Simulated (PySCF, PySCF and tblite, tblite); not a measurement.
**1,2,4-triaminobenzene (C₆H₉N₃): conformers and averaged spectra**

Which conformers does 1,2,4-triaminobenzene (C₆H₉N₃) (`Nc1ccc(N)c(N)c1`) populate, and what do their averaged NMR parameters look like?

Computed with tblite 0.8.0 (tight binding) and PySCF 2.14.0 (DFT, with response routines of our own); each step states its level. Atoms count from 0 throughout.

## 1. The starting structure

18 atoms, charge 0, multiplicity 1; geometry from: MMFF94s geometry.

Bonds of the start (Å): C1–C2 1.40, C1–C8 1.40, C2–C3 1.39, C2–H11 1.10, C3–C4 1.39, C3–H12 1.09, C4–C6 1.41, C4–N5 1.39, C6–C8 1.40, C6–N7 1.40, C8–H17 1.08, N0–C1 1.37, N0–H10 1.01, N0–H9 1.02, N5–H13 1.01, N5–H14 1.02, N7–H15 1.01, N7–H16 1.01.

## 2. GFN2-xTB relaxation, conformer 1

Job settings and geometry (Å):

```
{"job": {"xc": "GFN2-xTB", "basis": "xTB", "kind": "relax"}, "charge": 0, "multiplicity": 1}
N     -2.940300     0.469900     0.220200
C     -1.621800     0.109700     0.119300
C     -1.253300    -1.231600    -0.068600
C      0.079500    -1.592300    -0.192900
C      1.091000    -0.643400    -0.091100
N      2.424500    -1.029200    -0.217700
C      0.739400     0.724000    -0.031500
N      1.732300     1.716900     0.005000
C     -0.602900     1.069200     0.138100
H     -3.667200    -0.238300     0.311600
H     -3.196000     1.421600     0.460300
H     -2.032300    -1.999000    -0.130200
H      0.322600    -2.646900    -0.310300
H      2.653900    -2.013800    -0.156300
H      3.104600    -0.377700     0.175200
H      1.431000     2.678800    -0.049300
H      2.601700     1.475400    -0.444400
H     -0.875500     2.113100     0.251100
```

The run is started by

```
OMP_NUM_THREADS=1 python ens_run.py task.json out
```

One launch serves the whole session.

What it wrote:

```text
step      E/eV     max force
  0    -712.30823    0.902
  1    -712.34893    0.618
  2    -712.37374    0.552
  3    -712.41869    0.382
  4    -712.43232    0.333
  5    -712.45180    0.308
  6    -712.46198    0.215
  7    -712.46948    0.193
  8    -712.47320    0.207
  9    -712.48000    0.175
 10    -712.48453    0.141
 11    -712.48728    0.104
 12    -712.48853    0.084
 13    -712.48961    0.084
 14    -712.49080    0.103
 15    -712.49169    0.062
 16    -712.49226    0.053
 17    -712.49272    0.050
 18    -712.49326    0.058
 19    -712.49389    0.071
 20    -712.49447    0.057
 21    -712.49499    0.055
 22    -712.49556    0.063
 23    -712.49616    0.067
 24    -712.49661    0.043
 25    -712.49685    0.031
 26    -712.49685    0.031
 27    -712.49693    0.029
 28    -712.49715    0.019
 29    -712.49719    0.018
 30    -712.49728    0.022
 31    -712.49733    0.019
 32    -712.49737    0.015
 33    -712.49741    0.014
 34    -712.49745    0.015
 35    -712.49750    0.019
 36    -712.49756    0.019
 37    -712.49760    0.015
 38    -712.49763    0.012
 39    -712.49766    0.012
 40    -712.49769    0.015
 41    -712.49771    0.012
 42    -712.49773    0.009
 43    -712.49775    0.010
 44    -712.49777    0.011
 45    -712.49779    0.011
 46    -712.49782    0.012
 47    -712.49784    0.010
 48    -712.49786    0.012
 49    -712.49788    0.011
 50    -712.49790    0.009
 51    -712.49791    0.008
 52    -712.49792    0.008
 53    -712.49793    0.007
 54    -712.49793    0.005
 55    -712.49794    0.004
```

The energy fell by 0.190 eV, and the atoms moved 0.09 Å (root mean square).

## 3. Shieldings, conformer 1: wB97X-D/pcSseg-1 in water

Job settings and geometry (Å):

```
{"job": {"xc": "wB97X-D", "basis": "pcSseg-1", "solvent": "water", "kind": "nmr", "pop": true}, "charge": 0, "multiplicity": 1}
N     -2.947107     0.490037     0.105491
C     -1.608909     0.109268     0.070779
C     -1.252230    -1.225012    -0.085710
C      0.081541    -1.581133    -0.181931
C      1.086808    -0.629453    -0.134684
N      2.443452    -0.975767    -0.275547
C      0.732543     0.724405    -0.010521
N      1.740929     1.689883     0.070405
C     -0.603282     1.072585     0.104591
H     -3.584724    -0.235202     0.396169
H     -3.125767     1.376760     0.551324
H     -2.018924    -1.984827    -0.124405
H      0.349415    -2.623224    -0.290977
H      2.593334    -1.972295    -0.193084
H      3.043123    -0.467328     0.361268
H      1.401153     2.632361    -0.058889
H      2.529086     1.489529    -0.529372
H     -0.869199     2.115728     0.213436
```

What it wrote:

```text
coarse grid: 15288 points
cycle   1  E = -398.0477697833  dE =  2.024e+00  |g| = 4.555e-01  |ddm| = 4.236e+00
cycle   2  E = -398.0827481731  dE = -3.498e-02  |g| = 3.285e-01  |ddm| = 6.810e-01
cycle   3  E = -398.1036028292  dE = -2.085e-02  |g| = 5.566e-02  |ddm| = 2.237e-01
cycle   4  E = -398.1042614665  dE = -6.586e-04  |g| = 2.372e-02  |ddm| = 8.034e-02
cycle   5  E = -398.1044035798  dE = -1.421e-04  |g| = 4.369e-03  |ddm| = 3.284e-02
cycle   6  E = -398.1044100892  dE = -6.509e-06  |g| = 1.388e-03  |ddm| = 8.743e-03
final grid: 148576 points
cycle   7  E = -398.1519943783  dE = -1.908e-04  |g| = 6.530e-03  |ddm| = 6.422e-02
cycle   8  E = -398.1519978713  dE = -3.493e-06  |g| = 5.984e-03  |ddm| = 9.690e-03
cycle   9  E = -398.1520045186  dE = -6.647e-06  |g| = 6.097e-04  |ddm| = 3.568e-03
cycle  10  E = -398.1520046590  dE = -1.404e-07  |g| = 3.166e-04  |ddm| = 1.349e-03
cycle  11  E = -398.1520046934  dE = -3.446e-08  |g| = 6.398e-05  |ddm| = 4.571e-04
cycle  12  E = -398.1520046980  dE = -4.558e-09  |g| = 3.772e-05  |ddm| = 2.500e-04
cycle  13  E = -398.1520046989  dE = -8.982e-10  |g| = 1.135e-05  |ddm| = 1.000e-04
converged SCF energy = -398.1520046989

GIAO shielding tensors (ppm)
atom      isotropic    diamagn.    paramagn.     s11        s22        s33       span
  0 N      200.808     317.072    -116.263    167.638    173.693    261.093     93.456
  1 C       37.896     254.793    -216.898    -53.407     15.667    151.427    204.835
  2 C       79.654     254.869    -175.214     -3.752     77.533    165.182    168.934
  3 C       64.128     255.203    -191.075    -27.845     58.597    161.631    189.476
  4 C       55.473     253.792    -198.319    -19.433     35.165    150.687    170.120
  5 N      209.235     317.775    -108.541    190.203    193.839    243.662     53.460
  6 C       42.734     252.517    -209.784    -36.817     15.405    149.612    186.429
  7 N      201.486     318.824    -117.338    175.104    191.788    237.565     62.461
  8 C       82.017     255.275    -173.258     11.057     82.079    152.916    141.858
  9 H       28.336      30.225      -1.889     21.240     26.840     36.927     15.687
 10 H       28.329      30.995      -2.666     21.096     27.211     36.680     15.584
 11 H       25.470      32.249      -6.780     21.626     26.489     28.294      6.667
 12 H       24.800      32.081      -7.282     21.151     25.132     28.117      6.966
 13 H       28.483      31.107      -2.624     21.067     26.873     37.509     16.443
 14 H       29.183      31.904      -2.721     21.706     28.856     36.986     15.280
 15 H       28.112      31.551      -3.439     20.603     26.818     36.916     16.313
 16 H       28.644      31.935      -3.291     21.167     28.567     36.197     15.030
 17 H       25.272      33.651      -8.379     20.871     25.056     29.889      9.018
```

It took 43 s on 1 thread of AMD EPYC 7B13, shared host; peak memory 1.1 GiB.

In short: HOMO -6.78 eV, LUMO 1.94 eV; dipole 1.60 D.

The fields below are evaluated on a grid from the run's orbitals.

Frontier orbitals at wB97X-D/pcSseg-1, with the share of their density that lies nearest to each atom:

```
orbital  energy (eV)                                                  lies on
   HOMO        -6.78  C4 18 %; N0, N5 about 14 % each; C1, C2 about 12 % each
   LUMO         1.94                 C3 22 %; C6, C8 about 17 % each; C2 13 %
```

ELF in a plane through or near 16 of the atoms.

Values, 10 rows by 14 columns:
```
0.00 0.00 0.00 0.00 0.00 0.00 0.00 0.00 0.00 0.00 0.00 0.00 0.00 0.00
0.00 0.00 0.00 0.00 0.00 0.00 0.07 0.01 0.00 0.00 0.00 0.00 0.00 0.00
0.00 0.00 0.00 0.02 0.04 0.09 1.00 0.74 0.03 0.89 0.10 0.00 0.00 0.00
0.00 0.00 0.01 0.83 0.99 0.04 0.76 0.53 0.60 1.00 0.33 0.00 0.00 0.00
0.00 0.00 0.03 0.56 0.48 0.87 0.76 0.41 0.58 0.39 0.50 0.97 0.10 0.00
0.00 0.00 0.02 0.52 0.31 0.33 0.79 0.34 0.70 0.71 0.45 0.65 0.02 0.00
0.00 0.00 0.00 0.26 0.92 0.47 0.55 0.55 0.66 0.03 0.96 0.85 0.00 0.00
0.00 0.00 0.00 0.03 0.24 0.91 0.77 0.41 1.00 0.17 0.02 0.02 0.00 0.00
0.00 0.00 0.00 0.00 0.01 0.74 0.60 0.00 0.08 0.00 0.00 0.00 0.00 0.00
0.00 0.00 0.00 0.00 0.00 0.00 0.00 0.00 0.00 0.00 0.00 0.00 0.00 0.00
```
The map spans 12.4 Å across and 10.6 Å up, centred on the molecule. Atoms in the plane (x, y in Å): N0 (3.0, -0.3), C1 (1.6, 0.0), C2 (1.2, 1.3), C3 (-0.2, 1.6), C4 (-1.1, 0.6), N5 (-2.5, 0.8), C6 (-0.7, -0.8), N7 (-1.6, -1.8), C8 (0.7, -1.0), H9 (3.6, 0.4), H10 (3.2, -1.2), H11 (1.9, 2.1), H12 (-0.5, 2.6), H13 (-2.7, 1.8), H15 (-1.3, -2.7), H17 (1.0, -2.1).

On the surface of density 0.002 e/bohr³ the electrostatic potential runs from -1.67 V near N0 to 1.78 V near H15.

## 4. Single-point energy, conformer 1: B3LYP/def2-SVP in water

Changed since step 3:

```diff
@@ -1,2 +1,2 @@
-{"job": {"xc": "wB97X-D", "basis": "pcSseg-1", "solvent": "water", "kind": "nmr", "pop": true}, "charge": 0, "multiplicity": 1}
+{"job": {"xc": "B3LYP", "basis": "def2-SVP", "solvent": "water", "kind": "sp"}, "charge": 0, "multiplicity": 1}
 N     -2.947107     0.490037     0.105491
```

What it wrote:

```text
coarse grid: 15288 points
cycle   1  E = -397.9076003388  dE =  1.539e+00  |g| = 5.570e-01  |ddm| = 5.680e+00
cycle   2  E = -397.8992553258  dE =  8.345e-03  |g| = 6.040e-01  |ddm| = 1.304e+00
cycle   3  E = -397.9839280167  dE = -8.467e-02  |g| = 7.078e-02  |ddm| = 6.110e-01
cycle   4  E = -397.9848944779  dE = -9.665e-04  |g| = 3.310e-02  |ddm| = 1.175e-01
cycle   5  E = -397.9851739948  dE = -2.795e-04  |g| = 7.650e-03  |ddm| = 4.892e-02
cycle   6  E = -397.9851871301  dE = -1.314e-05  |g| = 3.109e-03  |ddm| = 1.195e-02
cycle   7  E = -397.9851895594  dE = -2.429e-06  |g| = 4.306e-04  |ddm| = 3.846e-03
final grid: 148576 points
cycle   8  E = -398.0461320635  dE = -5.045e-05  |g| = 5.910e-03  |ddm| = 7.359e-02
cycle   9  E = -398.0461311723  dE =  8.912e-07  |g| = 6.438e-03  |ddm| = 1.391e-02
cycle  10  E = -398.0461406697  dE = -9.497e-06  |g| = 6.620e-04  |ddm| = 6.449e-03
cycle  11  E = -398.0461407686  dE = -9.893e-08  |g| = 1.807e-04  |ddm| = 9.164e-04
cycle  12  E = -398.0461407761  dE = -7.494e-09  |g| = 4.042e-05  |ddm| = 2.547e-04
cycle  13  E = -398.0461407764  dE = -3.409e-10  |g| = 1.588e-05  |ddm| = 5.602e-05
converged SCF energy = -398.0461407764
```

It took 9.5 s on 1 thread of AMD EPYC 7B13, shared host; peak memory 0.77 GiB.

Key values: HOMO -4.60 eV, LUMO 0.36 eV; dipole 1.66 D.

## 5. Couplings, conformer 1: B3LYP/6-31G*+pcJ-1

Changed since step 4:

```diff
@@ -1,2 +1,2 @@
-{"job": {"xc": "B3LYP", "basis": "def2-SVP", "solvent": "water", "kind": "sp"}, "charge": 0, "multiplicity": 1}
+{"job": {"xc": "B3LYP", "basis": {"default": "6-31G*", "H": "pcJ-1"}, "nuclei": ["H", "F", "P", "Si", "B"], "kind": "j"}, "charge": 0, "multiplicity": 1}
 N     -2.947107     0.490037     0.105491
```

What it wrote:

```text
coarse grid: 15288 points
cycle   1  E = -398.3012242462  dE =  1.648e+00  |g| = 6.142e-01  |ddm| = 4.253e+00
cycle   2  E = -398.2841864092  dE =  1.704e-02  |g| = 6.798e-01  |ddm| = 1.425e+00
cycle   3  E = -398.3964950167  dE = -1.123e-01  |g| = 7.590e-02  |ddm| = 7.627e-01
cycle   4  E = -398.3973480503  dE = -8.530e-04  |g| = 5.015e-02  |ddm| = 1.355e-01
cycle   5  E = -398.3980424552  dE = -6.944e-04  |g| = 9.349e-03  |ddm| = 6.402e-02
cycle   6  E = -398.3980607039  dE = -1.825e-05  |g| = 4.041e-03  |ddm| = 1.302e-02
cycle   7  E = -398.3980645856  dE = -3.882e-06  |g| = 5.585e-04  |ddm| = 4.526e-03
final grid: 148576 points
cycle   8  E = -398.3231029828  dE = -4.275e-05  |g| = 7.442e-03  |ddm| = 4.418e-02
cycle   9  E = -398.3230995621  dE =  3.421e-06  |g| = 8.506e-03  |ddm| = 1.660e-02
cycle  10  E = -398.3231165811  dE = -1.702e-05  |g| = 9.634e-04  |ddm| = 8.768e-03
cycle  11  E = -398.3231168130  dE = -2.319e-07  |g| = 2.903e-04  |ddm| = 1.366e-03
cycle  12  E = -398.3231168350  dE = -2.198e-08  |g| = 9.084e-05  |ddm| = 3.870e-04
cycle  13  E = -398.3231168370  dE = -1.947e-09  |g| = 2.457e-05  |ddm| = 1.123e-04
cycle  14  E = -398.3231168371  dE = -1.502e-10  |g| = 4.121e-06  |ddm| = 2.980e-05
converged SCF energy = -398.3231168371

Indirect spin-spin couplings (Hz)
  i      j    bonds     total        FC       PSO       DSO        SD
  9 H   10 H    2     -2.061    -1.745     4.833    -5.149         -
  9 H   11 H    4      0.262    -0.353    -1.159     1.774         -
  9 H   12 H    5     -0.201     0.077     0.579    -0.857         -
  9 H   13 H    7     -0.280    -0.021     0.524    -0.784         -
  9 H   14 H    7     -0.183     0.137     0.627    -0.948         -
  9 H   15 H    6     -0.320     0.005     0.702    -1.027         -
  9 H   16 H    6     -0.310     0.083     0.825    -1.218         -
  9 H   17 H    4     -0.558     0.135     1.365    -2.058         -
 10 H   11 H    4     -0.668     0.039     1.389    -2.096         -
 10 H   13 H    7     -0.342    -0.012     0.667    -0.996         -
 10 H   14 H    7     -0.241     0.035     0.535    -0.810         -
 10 H   16 H    6     -0.362    -0.046     0.674    -0.991         -
 10 H   17 H    4      0.261    -0.386    -1.232     1.879         -
 11 H   12 H    3      8.918     9.062     0.049    -0.194         -
 11 H   15 H    6     -0.470    -0.038     0.865    -1.297         -
 11 H   16 H    6     -0.898    -0.444     0.835    -1.289         -
 11 H   17 H    4      1.658     2.338     1.243    -1.923         -
 12 H   13 H    4      0.369    -0.334    -1.380     2.083         -
 12 H   14 H    4     -1.160    -0.565     1.168    -1.764         -
 12 H   15 H    5      0.328     0.856     1.086    -1.614         -
 12 H   16 H    5     -0.177     0.179     0.769    -1.125         -
 12 H   17 H    5     -0.355     0.292     1.195    -1.842         -
 13 H   14 H    2     -6.048    -5.829     4.415    -4.634         -
 13 H   15 H    5     -0.415     0.262     1.501    -2.178         -
 13 H   16 H    5     -0.559    -0.128     1.101    -1.532         -
 13 H   17 H    5      0.314     0.839     1.062    -1.588         -
 14 H   15 H    5     -0.484    -0.049     1.104    -1.539         -
 14 H   16 H    5      1.063     0.123    -1.853     2.793         -
 15 H   16 H    2     -4.533    -4.230     4.453    -4.755         -
 15 H   17 H    4      0.349    -0.362    -1.414     2.125         -
 16 H   17 H    4     -0.907    -0.290     1.203    -1.819         -
```

It took 29 s on 1 thread of AMD EPYC 7B13, shared host; peak memory 1 GiB.

This run: HOMO -4.36 eV, LUMO 0.72 eV; dipole 1.24 D.

[end of part 1 of 2]
